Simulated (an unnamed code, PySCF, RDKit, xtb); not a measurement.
# CHAgO: from the formula to a structure, part 2 of 2

Only the formula CHAgO is given. Aim: find the structure of lowest free energy at 298.15 K, then its properties.

xtb, the unnamed code and PySCF; isolated molecules. The steps go on from the part before.

### 13 Frequencies after a tight-binding relaxation (GFN2-xTB)

Input file start.xyz:

```xyz
4
c300
C      0.000000     0.000000    -1.133534
Ag     0.000000     0.000000     0.883531
O      0.000000     0.000000    -2.261478
H      0.000000     0.000000     2.511481
```

Started as:

```
$ xtb start.xyz --gfn 2 --ohess tight
```

The program printed, cut to the lines that bear on the results:

```text
* xtb version 6.7.1
[...]
          :  # basis functions                  19          :
[...]
          :  # electrons                        22          :
[...]
          :  Hamiltonian                  GFN2-xTB          :
[...]
          :  net charge                          0          :
          :  unpaired electrons                  0          :
[...]
   *** convergence criteria satisfied after 14 iterations ***
[...]
   *** GEOMETRY OPTIMIZATION CONVERGED AFTER 6 ITERATIONS ***
[...]
   *** convergence criteria satisfied after 3 iterations ***
[...]
         ::                     SUMMARY                     ::
         :::::::::::::::::::::::::::::::::::::::::::::::::::::
         :: total energy             -10.575420201310 Eh    ::
         :: gradient norm              0.000041925599 Eh/a0 ::
         :: HOMO-LUMO gap              1.744218199354 eV    ::
         ::.................................................::
         :: SCC energy               -10.658262937165 Eh    ::
         :: -> isotropic ES            0.006939446468 Eh    ::
         :: -> anisotropic ES          0.002955436877 Eh    ::
         :: -> anisotropic XC         -0.010746465265 Eh    ::
         :: -> dispersion             -0.001675782327 Eh    ::
         :: repulsion energy           0.082842735854 Eh    ::
         :: add. restraining           0.000000000000 Eh    ::
         :: total charge              -0.000000000000 e     ::
         :::::::::::::::::::::::::::::::::::::::::::::::::::::
[...]
        11        2.0000           -0.3816331             -10.3848 (HOMO)
        12                         -0.3175335              -8.6405 (LUMO)
[...]
     #   Z          covCN         q      C6AA      α(0)
     1   6          1.739     0.156    27.520     8.486
     2  47          1.813    -0.001   260.641    33.387
     3   8          0.856    -0.056    15.880     5.343
     4   1          0.929    -0.098     5.505     3.669
Molecule has the following symmetry elements: (Cinf) (sigma)
It seems to be the Cinfv point group
[...]
          | TOTAL ENERGY              -10.575420201304 Eh   |
          | TOTAL ENTHALPY            -10.558589611108 Eh   |
          | TOTAL FREE ENERGY         -10.593706678588 Eh   |
          | GRADIENT NORM               0.000042553172 Eh/α |
[...]
```

### 14 Electronic excitations (TD-B3LYP/def2-SVPD)

An in-house driver calls PySCF's response routines at TD-B3LYP/def2-SVPD; it has no typed input.

The program printed:

```text
coarse grid: 21040 points
cycle   1  E = -259.8861482130  dE = -1.128e+01  |g| = 1.821e+00  |ddm| = 1.137e+01
cycle   2  E = -234.6356227105  dE =  2.525e+01  |g| = 6.540e+00  |ddm| = 1.822e+02
cycle   3  E = -260.6587248568  dE = -2.602e+01  |g| = 7.460e-01  |ddm| = 1.835e+02
cycle   4  E = -260.7272527198  dE = -6.853e-02  |g| = 7.767e-01  |ddm| = 2.250e+00
cycle   5  E = -260.8197355992  dE = -9.248e-02  |g| = 2.832e-01  |ddm| = 9.184e-01
cycle   6  E = -260.8354476964  dE = -1.571e-02  |g| = 8.975e-02  |ddm| = 3.557e-01
cycle   7  E = -260.8371619210  dE = -1.714e-03  |g| = 8.950e-03  |ddm| = 1.205e-01
cycle   8  E = -260.8371784075  dE = -1.649e-05  |g| = 2.391e-03  |ddm| = 1.510e-02
cycle   9  E = -260.8371794420  dE = -1.035e-06  |g| = 2.630e-04  |ddm| = 3.705e-03
final grid: 42232 points
cycle  10  E = -260.8371948526  dE =  4.008e-08  |g| = 5.106e-04  |ddm| = 1.009e-03
cycle  11  E = -260.8371946337  dE =  2.189e-07  |g| = 1.146e-03  |ddm| = 1.946e-03
cycle  12  E = -260.8371949074  dE = -2.736e-07  |g| = 9.565e-05  |ddm| = 1.261e-03
cycle  13  E = -260.8371949092  dE = -1.848e-09  |g| = 8.246e-06  |ddm| = 1.006e-04
cycle  14  E = -260.8371949092  dE = -1.290e-11  |g| = 1.272e-06  |ddm| = 1.071e-05
converged SCF energy = -260.8371949092

Static polarisability (au): isotropic 48.005, principal 40.861 40.861 62.294

Singlet excitations
state   eV       nm        f      main configurations
  1   3.0866    401.7   0.01946   H->L+1 0.99
  2   3.0866    401.7   0.01946   H->L 0.99
  3   5.6250    220.4   0.00000   H-2->L 0.49, H-3->L+1 0.49
  4   5.6250    220.4   0.00000   H-2->L+1 0.49, H-3->L 0.49
  5   5.7243    216.6   0.00009   H-3->L 0.45, H-2->L+1 0.45
  6   5.7243    216.6   0.00009   H-3->L+1 0.45, H-2->L 0.45
  7   5.7893    214.2   0.00065   H-1->L 0.71, H-1->L+1 0.22
  8   5.7893    214.2   0.00065   H-1->L+1 0.71, H-1->L 0.22

Triplet excitations (Tamm-Dancoff, eV): 2.8689 2.8689 5.1284
```

The roots found:

```tsv
excited state	energy (eV)	strength
1	3.087	0.0195
2	3.087	0.0195
3	5.625	0.0000
4	5.625	0.0000
5	5.724	0.0001
6	5.724	0.0001
7	5.789	0.0006
8	5.789	0.0006
```

### 15 The cation at the same geometry (PBE0/def2-TZVPD)

Input file input.yaml:

```yaml
crystal:
  periodic: [false, false, false]
  atoms:
    - {symbol: C, position_ang: [0.000000, 0.000000, -1.133534]}
    - {symbol: Ag, position_ang: [0.000000, 0.000000, 0.883531]}
    - {symbol: O, position_ang: [0.000000, 0.000000, -2.261478]}
    - {symbol: H, position_ang: [0.000000, 0.000000, 2.511481]}
basis:
  gaussian: {orbitals: def2-TZVPD}
hamiltonian: {xc: pbe0}
magnetization: {spin_polarized: true, initial_magnetization: 1}
total_charge: 1
```

Started as:

```
$ dft run input.yaml --threads 2 --pin off --max-ram 4350MiB --events-out events.jsonl --progress --plain --runs-dir runs
```

The program printed:

```text
Warning: RAYON_NUM_THREADS=2 ignored (pool sized by the plan → 2); use --threads N
[... 2 set-up lines as earlier in the session ...]
  parameter a = 0.25
  parameter kappa = 0.804
  parameter beta = 0.06672455060314922
  exchange = (1 - a)*pbe_x(kappa = kappa, mu = beta*pi^2/3) + a*exact_x
  correlation = pbe_c(beta = beta)
795 factors; their error is unknown
mean field evaluation 1: about -7079.0593 eV, gradient 5.5e1 eV
mean field evaluation 2: about -7058.1082 eV, gradient 9.9e1 eV
mean field evaluation 4: about -7087.7903 eV, gradient 6.9e0 eV
mean field evaluation 8: about -7087.9479 eV, gradient 1.5e-1 eV
mean field evaluation 16: about -7087.9851 eV, gradient 5.9e-4 eV
mean field -7087.98513212 eV, -260.4786491965 hartree, gradient 1.6e-5 eV, S^2 0.756586; 0 other end points of the search recorded, 0 dependent functions left out
reference -7087.98516610 eV, -260.4786504453 hartree; 17, 16 occupied and 109, 110 virtual orbitals, 795 factors
Total energy: -7087.98516610 eV, -260.4786504453 hartree
```

Wall time 2.4 s (2 threads of Arm Neoverse V2, shared host).

Difference from the parent: 9.08 eV.

### 16 The anion at the same geometry (PBE0/def2-TZVPD)

input.yaml, as its differences from that of step 15:

```diff
@@ -8,5 +8,11 @@
 basis:
-  gaussian: {orbitals: def2-TZVPD}
-hamiltonian: {xc: pbe0}
-magnetization: {spin_polarized: true, initial_magnetization: 1}
-total_charge: 1
+  gaussian:
+    orbitals: def2-TZVPD
+total_charge: -1
+magnetization:
+  spin_polarized: true
+  initial_magnetization: 1
+hamiltonian:
+  xc: pbe0
+scf:
+  lower_state_search: "off"
```

Started as:

```
$ dft run input.yaml --threads 2 --pin off --max-ram 4350MiB --events-out events.jsonl --progress --plain --runs-dir runs
```

The program printed, cut to the lines that bear on the results:

```text
Warning: RAYON_NUM_THREADS=2 ignored (pool sized by the plan → 2); use --threads N
[... 2 set-up lines as earlier in the session ...]
[...]
795 factors; their error is unknown
[...]
mean field -7097.31920041 eV, -260.8216698793 hartree, gradient 9.3e-6 eV, S^2 0.753484; 0 other end points of the search recorded, 0 dependent functions left out
reference -7097.31923460 eV, -260.8216711356 hartree; 18, 17 occupied and 108, 109 virtual orbitals, 795 factors
Total energy: -7097.31923460 eV, -260.8216711356 hartree
Checks for a lower state left out: stability, starts, cluster_reference, orbital_swaps, neighbouring_geometries, increment
```

It took 1.5 s on 2 threads of Arm Neoverse V2, shared host.

Parent less the species with the added electron: 0.25 eV.

### 17 The triplet at the same geometry (PBE0/def2-TZVPD)

Input file input.yaml:

```yaml
crystal:
  periodic: [false, false, false]
  atoms:
    - symbol: C
      position_ang: [0.000000, 0.000000, -1.133534]
    - symbol: Ag
      position_ang: [0.000000, 0.000000, 0.883531]
    - symbol: O
      position_ang: [0.000000, 0.000000, -2.261478]
    - symbol: H
      position_ang: [0.000000, 0.000000, 2.511481]
basis:
  gaussian:
    orbitals: def2-TZVPD
magnetization:
  spin_polarized: true
  initial_magnetization: 2
hamiltonian:
  xc: {name: PBE0}
```

Started as:

```
$ dft run input.yaml --threads 2 --pin off --max-ram 4350MiB --events-out events.jsonl --progress --plain --runs-dir runs
```

The program printed, cut to the lines that bear on the results:

```text
Warning: RAYON_NUM_THREADS=2 ignored (pool sized by the plan → 2); use --threads N
[... 7 set-up lines as earlier in the session ...]
795 factors; their error is unknown
mean field evaluation 1: about -7088.8880 eV, gradient 3.2e1 eV
mean field evaluation 2: about -7053.9869 eV, gradient 7.9e1 eV
mean field evaluation 4: about -7093.1392 eV, gradient 7.9e0 eV
mean field evaluation 8: about -7093.4899 eV, gradient 3.5e-1 eV
mean field evaluation 16: about -7093.5276 eV, gradient 7.5e-4 eV
mean field evaluation 32: about -7093.5276 eV, gradient 2.0e-5 eV
mean field -7093.52762376 eV, -260.6823320076 hartree, gradient 2.0e-5 eV, S^2 2.007066; 1 other end points of the search recorded, 0 dependent functions left out
reference -7093.52766409 eV, -260.6823334894 hartree; 18, 16 occupied and 108, 110 virtual orbitals, 795 factors
Total energy: -7093.52766409 eV, -260.6823334894 hartree
```

Wall time 3.6 s (2 threads of Arm Neoverse V2, shared host).

It lies 3.54 eV above the singlet.

### 18 Stability of the closed-shell solution (PBE0/def2-SVP)

Input file run.py:

```python
from pyscf import gto, dft

mol = gto.M(
    atom=[
    ('C', (0.000000, 0.000000, -1.133534)),
    ('Ag', (0.000000, 0.000000, 0.883531)),
    ('O', (0.000000, 0.000000, -2.261478)),
    ('H', (0.000000, 0.000000, 2.511481)),
],
    max_memory=3100,
    verbose=3,
    basis='def2-svp',
    ecp={'Ag': 'def2-svp'},
)

mf = dft.RKS(mol)
mf.xc = 'pbe0'
mf = mf.density_fit(auxbasis='def2-universal-jkfit')
mf.grids.level = 3
mf.max_cycle = 100
mf.kernel()
if not mf.converged:
    mf = mf.newton().run(mf.mo_coeff, mf.mo_occ)

e_tot = mf.e_tot
print('E(%s) = %.9f' % ('PBE0', e_tot))
mo_i, mo_e, stable_i, stable_e = mf.stability(internal=True, external=True, return_status=True)
print('stable: internal', stable_i, 'external', stable_e)
```

Started as:

```
$ OMP_NUM_THREADS=2 python run.py
```

The program printed:

```text
converged SCF energy = -260.639045189295
E(PBE0) = -260.639045189
<class 'pyscf.df.df_jk.DFRKS'> wavefunction is stable in the internal stability analysis
<class 'pyscf.df.df_jk.DFRKS'> wavefunction is stable in the real -> complex stability analysis
<class 'pyscf.df.df_jk.DFRKS'> wavefunction is stable in the RHF/RKS -> UHF/UKS stability analysis
stable: internal True external True
```

### 19 Results

What follows sums up all 2 parts.

| quantity | value |
| --- | --- |
| lowest structure found | [O][C][AgH] ‡, singlet, C∞v |
| next finalist | O=[CH][Ag], singlet, 21.3 kcal/mol higher in G |
| share at equilibrium, among the finalists | 100.0 % |
| funnel | 14 starts, 7 minima at GFN2-xTB, 7 screening runs, 3 relaxed, 3 ranked |
| harmonic wavenumbers, lowest and highest (r2SCAN-D4/def2-TZVP) | 118 and 2196 cm⁻¹ |
| rotational constants, same geometry | 0.09861 cm⁻¹ |
| dipole moment (PBE0/def2-TZVPD) | 3.78 D |
| HOMO energy (PBE0/def2-TZVPD) | -6.83 eV |
| LUMO energy (PBE0/def2-TZVPD) | -2.34 eV |
| HOMO–LUMO gap (PBE0/def2-TZVPD) | 4.49 eV |
| lowest excitation (TD-B3LYP/def2-SVPD) | 3.09 eV (f = 0.019) |
| lowest triplet excitation, same level, Tamm-Dancoff | 2.87 eV |
| vertical ionisation energy | 9.08 eV |
| vertical electron affinity | 0.25 eV |
| vertical triplet less singlet | +3.54 eV |

In words: The lowest structure found is `[O][C][AgH]` ‡. It came from a random start; the drawn patterns missed it. The margin of 21.3 kcal/mol over the next finalist is beyond the usual error of the last level; it says nothing of structures that weren't ranked. r2SCAN-D4/def2-SVP, r2SCAN-D4/def2-TZVP, HF/def2-TZVPP and MP2/def2-TZVPP already put its bonding pattern lowest among the structures in one piece. A large T1 diagnostic among the finalists warns that one reference determinant may not suffice. It concerns: the finalist O=[CH][Ag] (singlet). Spin-orbit coupling, which matters for elements this heavy, is left out. Lowest found is not proven lowest: the search is finite, and each finalist counts with one conformer. The lowest isomer need not be the one that is made and kept in a bottle, which depends on barriers.

‡ marks the bonded skeleton alone, with all bonds drawn single: no Lewis structure was assigned that passes a check against the bond lengths.
